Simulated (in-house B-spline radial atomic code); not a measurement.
**Es¹¹⁺: density, ELF and screening along the radius**

Aim: the shell structure of Es¹¹⁺ in the radial density, the electron localisation function and the screened nuclear charge, under several settings.

Program: in-house B-spline radial atomic code version 1. Level of theory: several methods, spin-polarised, as named in each step; spherical all-electron atom at the radial basis limit. These are calculated values, not measurements, unless marked.

## (1) The system

- element: einsteinium (Z = 99)
- charge: +11
- electrons: 88
- configuration: [Xe] 4f14 5d9 5f6 6s2 6p2 7f1
- nucleus: point (non-relativistic runs) or finite (X2C runs)

Outer shells as boxes (Hund's rule):

[Xe] 4f14 5d9 5f6 6s2 6p2 7f1
```
[Xe] core
4f [↑↓][↑↓][↑↓][↑↓][↑↓][↑↓][↑↓]
5d [↑↓][↑↓][↑↓][↑↓][↑ ]
5f [↑ ][↑ ][↑ ][↑ ][↑ ][↑ ][  ]
6s [↑↓]
6p [↑ ][↑ ][  ]
7f [↑ ][  ][  ][  ][  ][  ][  ]
```

Where spins are not typed, each open shell is filled with up spins first.

## (2) Hartree-Fock, X2C, [Xe] 4f14 5d9 5f6 6s2 6p2 7f1

Settings of the run:

```ini
Z = 99
electrons = 88.0
configuration = [Xe] 4f14 5d9 5f6 6s2 6p2 7f1
hamiltonian = x2c
method = hf
spin_polarised = True
nucleus = fermi
rms_radius = 5.850476623640732
mass_number = 252
atomic_mass = 252.082979173
speed_of_light = 137.035999084
```

On the command line:

```console
$ python run_scf.py task.json out
```

task.json lists these runs, among others, and the program works through them in turn.

Results of the run (chosen fields of its result record, rounded):

```text
{
  "status": "converged",
  "scf [iteration, energy, orbital gradient]": [
    [1, -33749.8529801, 1.96],
    [2, -33783.308619, 0.756],
    [3, -33789.360546, 0.216],
    [4, -33789.8515628, 0.0881],
    [5, -33789.9039634, 0.0229],
    [6, -33789.9100307, 0.00699],
    [7, -33789.9105065, 0.000406],
    [8, -33789.9105074, 4.04e-05],
    [9, -33789.9105074, 2.07e-06],
    [10, -33789.9105074, 1.99e-07]
  ],
  "energy [hartree]": {"total": -33789.9105074, "kinetic": 43252.994892, "nuclear": -88353.7225245, "coulomb": 11851.5072684, "exact_exchange": -540.690143309},
  "orbitals [hartree, bohr; first row names the columns]": [
    ["name", "occ", "eps", "<r>", "<r^2>", "<1/r>", "r_max"],
    ["1s up", 1.0, -5126.9593, 0.011204, 0.00018436, 166.83, 0.0059507],
    ["1s down", 1.0, -5126.9473, 0.011204, 0.00018435, 166.83, 0.0059507],
    ["2s up", 1.0, -999.54878, 0.050001, 0.0030408, 40.425, 0.042691],
    ["2s down", 1.0, -999.52007, 0.049999, 0.0030407, 40.426, 0.04269],
    ["2p up", 3.0, -817.3524, 0.047755, 0.0028188, 27.414, 0.036561],
    ["2p down", 3.0, -817.31505, 0.047754, 0.0028187, 27.414, 0.036561],
    ["3s up", 1.0, -267.44157, 0.13129, 0.019905, 14.047, 0.12231],
    ["3s down", 1.0, -267.33752, 0.13127, 0.019899, 14.05, 0.1223],
    ["3p up", 3.0, -216.99862, 0.13664, 0.021808, 10.678, 0.12607],
    ["3p down", 3.0, -216.87412, 0.13662, 0.0218, 10.68, 0.12606],
    ["3d up", 5.0, -174.24409, 0.1262, 0.018623, 9.491, 0.10403],
    ["3d down", 5.0, -174.10692, 0.12616, 0.018612, 9.4933, 0.10401],
    ["4s up", 1.0, -78.455279, 0.28353, 0.090888, 5.8647, 0.2717],
    ["4s down", 1.0, -78.361349, 0.28363, 0.090935, 5.8592, 0.27179],
    ["4p up", 3.0, -61.706491, 0.30636, 0.10676, 4.7327, 0.29184],
    ["4p down", 3.0, -61.61735, 0.30637, 0.10673, 4.7296, 0.29197],
    ["4d up", 5.0, -45.313724, 0.31846, 0.1167, 4.1808, 0.29593],
    ["4d down", 5.0, -45.213686, 0.31861, 0.11677, 4.1765, 0.29617],
    ["5s up", 1.0, -24.509613, 0.57987, 0.37537, 2.5808, 0.55541],
    ["5s down", 1.0, -24.054845, 0.57672, 0.37137, 2.6024, 0.55358],
    ["5p up", 3.0, -19.015701, 0.64821, 0.47067, 2.1324, 0.61506],
    ["5p down", 3.0, -18.4283, 0.64427, 0.46486, 2.1483, 0.61278],
    ["4f up", 7.0, -29.143198, 0.30914, 0.11096, 3.8129, 0.25356],
    ["4f down", 7.0, -28.984878, 0.30916, 0.11083, 3.8099, 0.25408],
    ["5d up", 5.0, -13.181105, 0.73747, 0.61358, 1.8018, 0.68467],
    ["5d down", 4.0, -12.52757, 0.73228, 0.60525, 1.8188, 0.68133],
    ["5f up", 6.0, -7.6402019, 0.89397, 0.91476, 1.4314, 0.78976],
    ["6s up", 1.0, -9.1715474, 1.1429, 1.4482, 1.222, 1.1039],
    ["6s down", 1.0, -8.6175385, 1.1516, 1.47, 1.207, 1.1054],
    ["6p up", 2.0, -7.3602437, 1.2956, 1.8623, 1.0314, 1.253],
    ["7f up", 1.0, -2.3784443, 3.3486, 12.552, 0.40268, 3.516]
  ],
  "sum_r [bohr^k]": {"-1": 949.1357, "1": 37.92036, "2": 37.64743},
  "specific_mass_shift [hartree m_e]": -14570.03,
  "radius_at_0.001 [bohr]": 4.424,
  "radius_enclosing_fraction [bohr]": {"0.5": 0.2874, "0.9": 0.9462, "0.99": 2.155},
  "slater [hartree]": {
    "F0(5d up,5d up)": 1.2169,
    "F2(5d up,5d up)": 0.64824,
    "F4(5d up,5d up)": 0.44478,
    "F0(5d up,5d down)": 1.2211,
    "F2(5d up,5d down)": 0.64981,
    "F4(5d up,5d down)": 0.44585,
    "F0(5d up,5f up)": 1.0946,
    "F2(5d up,5f up)": 0.55953,
    "F4(5d up,5f up)": 0.37417,
    "G1(5d up,5f up)": 0.69005,
    "G3(5d up,5f up)": 0.43478,
    "G5(5d up,5f up)": 0.3137,
    "F0(5d up,6p up)": 0.82244,
    "F2(5d up,6p up)": 0.30887,
    "G1(5d up,6p up)": 0.090151,
    "G3(5d up,6p up)": 0.090194,
    "F0(5d up,7f up)": 0.36818,
    "F2(5d up,7f up)": 0.062606,
    "F4(5d up,7f up)": 0.029077,
    "G1(5d up,7f up)": 0.024772,
    "G3(5d up,7f up)": 0.020239,
    "G5(5d up,7f up)": 0.016355,
    "F0(5d down,5d down)": 1.2253,
    "F2(5d down,5d down)": 0.65144,
    "F4(5d down,5d down)": 0.44698,
    "F0(5d down,5f up)": 1.0975,
    "F2(5d down,5f up)": 0.55938,
    "F4(5d down,5f up)": 0.37372,
    "F0(5d down,6p up)": 0.82355,
    "F2(5d down,6p up)": 0.30719,
    "F0(5d down,7f up)": 0.36843,
    "F2(5d down,7f up)": 0.062316,
    "F4(5d down,7f up)": 0.028969,
    "F0(5f up,5f up)": 1.0059,
    "F2(5f up,5f up)": 0.52359,
    "F4(5f up,5f up)": 0.35176,
    "F6(5f up,5f up)": 0.26221,
    "F0(5f up,6p up)": 0.78788,
    "F2(5f up,6p up)": 0.34719,
    "G2(5f up,6p up)": 0.17594,
    "G4(5f up,6p up)": 0.14255,
    "F0(5f up,7f up)": 0.36118,
    "F2(5f up,7f up)": 0.071656,
    "F4(5f up,7f up)": 0.033463,
    "F6(5f up,7f up)": 0.021703,
    "G0(5f up,7f up)": 0.014563,
    "G2(5f up,7f up)": 0.020587,
    "G4(5f up,7f up)": 0.018177,
    "G6(5f up,7f up)": 0.015246,
    "F0(6p up,6p up)": 0.69186,
    "F2(6p up,6p up)": 0.38046,
    "F0(6p up,7f up)": 0.34469,
    "F2(6p up,7f up)": 0.096047,
    "G2(6p up,7f up)": 0.04285,
    "G4(6p up,7f up)": 0.032581,
    "F0(7f up,7f up)": 0.26678,
    "F2(7f up,7f up)": 0.14065,
    "F4(7f up,7f up)": 0.098383,
    "F6(7f up,7f up)": 0.076117
  }
}
```

Wall time 0.43 s (1 thread, shared host).

radius_at_0.001 is where the density falls to 0.001 electrons per bohr³.

Fields along the radius, from the same record (one point in 2):

```
r (bohr)  4πr²n (1/bohr)        ELF  screened charge r·V (e)  reduced gradient s  4πr²(n↑−n↓)
 0.00332           138.2     0.9965                    96.13              0.7416    0.0004592
 0.00530           159.6     0.9815                    94.65              0.7490     0.005187
 0.00845           152.1     0.8489                    92.53              0.7992      0.02015
  0.0135           128.4     0.3851                    89.49              0.6943      0.05645
  0.0215           146.7     0.4234                    85.16              0.3204       0.1100
  0.0343           197.8     0.7448                    79.14              0.3520       0.1337
  0.0547           167.6     0.4622                    71.35              0.4750       0.2297
  0.0872           177.7     0.5298                    61.54              0.1945       0.7448
   0.139           162.4     0.5760                    50.17              0.4349        1.573
   0.222           134.3     0.5064                    38.08              0.1521        3.399
   0.354           98.10     0.5757                    27.11              0.5042      0.01782
   0.564           48.76     0.5097                    18.99              0.2706        6.690
   0.900           26.45     0.5114                    13.66              0.5823        9.789
    1.43           6.118     0.4127                    11.72               1.150        3.995
    2.29          0.1766  0.0005921                    11.31               6.836       0.1407
    3.65          0.4726    0.03913                    11.06              0.9387       0.4726
    5.82         0.01980   0.001106                    11.00               11.45      0.01980
    9.28         0.00000    0.00000                    11.00               457.1      0.00000
```

## (3) r2SCAN, X2C, [Xe] 4f14 5d10 5f5 6s2 6p2 7f1

Settings of the run:

```ini
Z = 99
electrons = 88.0
configuration = [Xe] 4f14 5d10 5f5 6s2 6p2 7f1
hamiltonian = x2c
method = r2scan
spin_polarised = True
nucleus = fermi
rms_radius = 5.850476623640732
mass_number = 252
atomic_mass = 252.082979173
speed_of_light = 137.035999084
```

Results of the run:

```text
{
  "status": "converged",
  "iterations": 8,
  "energy [hartree]": {"total": -33803.3323428, "kinetic": 43279.1354991, "nuclear": -88394.5114025, "coulomb": 11862.9514947, "xc": -550.907934223},
  "orbitals [hartree, bohr; first row names the columns]": [
    ["name", "occ", "eps", "<r>"],
    ["1s up", 1.0, -5094.636, 0.011211],
    ["1s down", 1.0, -5094.6268, 0.011211],
    ["2s up", 1.0, -987.31034, 0.050028],
    ["2s down", 1.0, -987.30843, 0.050028],
    ["2p up", 3.0, -807.15394, 0.047756],
    ["2p down", 3.0, -807.14767, 0.047756],
    ["3s up", 1.0, -261.35273, 0.13137],
    ["3s down", 1.0, -261.29582, 0.13136],
    ["3p up", 3.0, -211.80932, 0.1367],
    ["3p down", 3.0, -211.74873, 0.13668],
    ["3d up", 5.0, -169.91487, 0.12616],
    ["3d down", 5.0, -169.86674, 0.12614],
    ["4s up", 1.0, -75.216668, 0.28368],
    ["4s down", 1.0, -75.186, 0.28377],
    ["4p up", 3.0, -58.909967, 0.30693],
    ["4p down", 3.0, -58.888007, 0.30698],
    ["4d up", 5.0, -43.066047, 0.31932],
    ["4d down", 5.0, -43.038759, 0.31929],
    ["5s up", 1.0, -22.980214, 0.57826],
    ["5s down", 1.0, -22.8168, 0.57656],
    ["5p up", 3.0, -17.715911, 0.64688],
    ["5p down", 3.0, -17.513094, 0.64473],
    ["4f up", 7.0, -27.523847, 0.30993],
    ["4f down", 7.0, -27.471827, 0.30983],
    ["5d up", 5.0, -12.247363, 0.73785],
    ["5d down", 5.0, -12.008858, 0.73444],
    ["5f up", 5.0, -7.1320726, 0.90393],
    ["6s up", 1.0, -8.7208112, 1.142],
    ["6s down", 1.0, -8.4212224, 1.1417],
    ["6p up", 2.0, -7.0462186, 1.298],
    ["7f up", 1.0, -2.309245, 3.2921]
  ],
  "sum_r [bohr^k]": {"-1": 949.6166, "1": 37.77649, "2": 37.0785}
}
```

Wall time 0.34 s (1 thread, shared host).

Meta-GGA runs start from a PBE run whose iterations are not counted.

Fields along the radius, from the same record (one point in 4):

```
r (bohr)  4πr²n (1/bohr)        ELF  screened charge r·V (e)  reduced gradient s  4πr²(n↑−n↓)
 0.00331           138.1     0.9965                    96.14              0.7424      0.00006
 0.00840           152.3     0.8523                    92.56              0.7986      0.02015
  0.0213           145.7     0.4163                    85.26              0.3250       0.1022
  0.0542           168.8     0.4725                    71.51              0.4766     0.004934
   0.138           163.6     0.5843                    50.33              0.4333        1.278
   0.350           100.7     0.5889                    27.29              0.4949      0.04008
   0.888           27.20     0.5181                    13.71              0.5839        7.150
    2.26          0.2001  0.0007813                    11.31               6.268       0.1616
    5.73         0.01968   0.001075                    11.00               11.66      0.01968
```

## (4) r2SCAN, X2C, [Xe] 4f14 5d10 5f5 6s2 6p2 6f1

Changes to the settings of step 3:

```diff
@@ -2,3 +2,3 @@
 electrons = 88.0
-configuration = [Xe] 4f14 5d10 5f5 6s2 6p2 7f1
+configuration = [Xe] 4f14 5d10 5f5 6s2 6p2 6f1
 hamiltonian = x2c
```

Results of the run:

```text
{
  "status": "converged",
  "iterations": 8,
  "energy [hartree]": {"total": -33804.5853129, "kinetic": 43280.2726349, "nuclear": -88412.6758926, "coulomb": 11878.9015825, "xc": -551.083637682},
  "orbitals [hartree, bohr; first row names the columns]": [
    ["name", "occ", "eps", "<r>"],
    ["1s up", 1.0, -5094.4515, 0.011211],
    ["1s down", 1.0, -5094.4426, 0.011211],
    ["2s up", 1.0, -987.12378, 0.050028],
    ["2s down", 1.0, -987.12186, 0.050028],
    ["2p up", 3.0, -806.96746, 0.047756],
    ["2p down", 3.0, -806.96124, 0.047756],
    ["3s up", 1.0, -261.16496, 0.13137],
    ["3s down", 1.0, -261.10703, 0.13136],
    ["3p up", 3.0, -211.62165, 0.1367],
    ["3p down", 3.0, -211.56, 0.13668],
    ["3d up", 5.0, -169.72695, 0.12616],
    ["3d down", 5.0, -169.678, 0.12614],
    ["4s up", 1.0, -75.031291, 0.28368],
    ["4s down", 1.0, -75.000288, 0.28378],
    ["4p up", 3.0, -58.724972, 0.30694],
    ["4p down", 3.0, -58.702833, 0.30699],
    ["4d up", 5.0, -42.881321, 0.31934],
    ["4d down", 5.0, -42.853768, 0.3193],
    ["5s up", 1.0, -22.801949, 0.57837],
    ["5s down", 1.0, -22.636332, 0.57665],
    ["5p up", 3.0, -17.539892, 0.64704],
    ["5p down", 3.0, -17.334458, 0.64491],
    ["4f up", 7.0, -27.338963, 0.30996],
    ["4f down", 7.0, -27.286205, 0.30985],
    ["5d up", 5.0, -12.073969, 0.73818],
    ["5d down", 5.0, -11.832944, 0.73487],
    ["5f up", 5.0, -6.9649317, 0.90646],
    ["6s up", 1.0, -8.555945, 1.1443],
    ["6s down", 1.0, -8.2600095, 1.1436],
    ["6p up", 2.0, -6.8933347, 1.3055],
    ["6f up", 1.0, -3.4848604, 2.0074]
  ],
  "sum_r [bohr^k]": {"-1": 949.7999, "1": 36.52914, "2": 29.53506}
}
```

It took 0.31 s on 1 thread, shared host.

Fields along the radius, from the same record (one point in 4):

```
r (bohr)  4πr²n (1/bohr)       ELF  screened charge r·V (e)  reduced gradient s  4πr²(n↑−n↓)
 0.00292           129.4    0.9976                    96.45              0.7518   -0.0004711
 0.00710           158.5    0.9317                    93.41              0.7809      0.01256
  0.0173           129.7    0.3140                    87.36              0.4786      0.08213
  0.0421           195.3    0.7084                    75.93              0.4376      0.02877
   0.103           193.4    0.6772                    57.54              0.2503       0.6710
   0.250           143.6    0.6545                    34.94              0.1963        2.072
   0.608           48.51    0.6064                    17.70              0.2906        5.493
    1.48           5.353    0.3209                    11.43               1.151        3.531
    3.60         0.03730  0.001335                    11.00               9.009      0.03728
```

## (5) The runs side by side

| run | total energy (hartree) | highest level (eV) | radius holding 50 / 90 / 99 % (bohr) | radius at n = 0.001 (bohr) | ELF minima on the full grid (bohr) |
| --- | --- | --- | --- | --- | --- |
| Hartree-Fock, X2C, [Xe] 4f14 5d9 5f6 6s2 6p2 7f1 | -33789.9105 | -64.721 | 0.287 / 0.946 / 2.15 | 4.42 | 0.017, 0.069, 0.18, 0.45, 2.3 |
| r2SCAN, X2C, [Xe] 4f14 5d10 5f5 6s2 6p2 7f1 | -33803.3323 | -62.838 | 0.287 / 0.940 / 2.15 | 4.38 | 0.017, 0.068, 0.17, 0.44, 2.3 |
| r2SCAN, X2C, [Xe] 4f14 5d10 5f5 6s2 6p2 6f1 | -33804.5853 | -94.828 | 0.287 / 0.939 / 1.87 | 3.15 | 0.017, 0.066, 0.20, 0.49 |

In the first run ELF has 5 minima on the grid, which mark the borders between shells. On the record's full grid the screened charge (r times the electrostatic potential) falls from 98.8 near the nucleus to 11.00 at 12 bohr; far out it tends to the net charge, 11. The radius that holds 99 % of the electrons runs from 1.87 bohr (r2SCAN, X2C, [Xe] 4f14 5d10 5f5 6s2 6p2 6f1) to 2.15 bohr (Hartree-Fock, X2C, [Xe] 4f14 5d9 5f6 6s2 6p2 7f1). The grid is coarse (about 26 % a step), so the places of minima are rough. For X2C runs ELF uses the non-relativistic kinetic energy density, and the fields carry no picture-change correction.
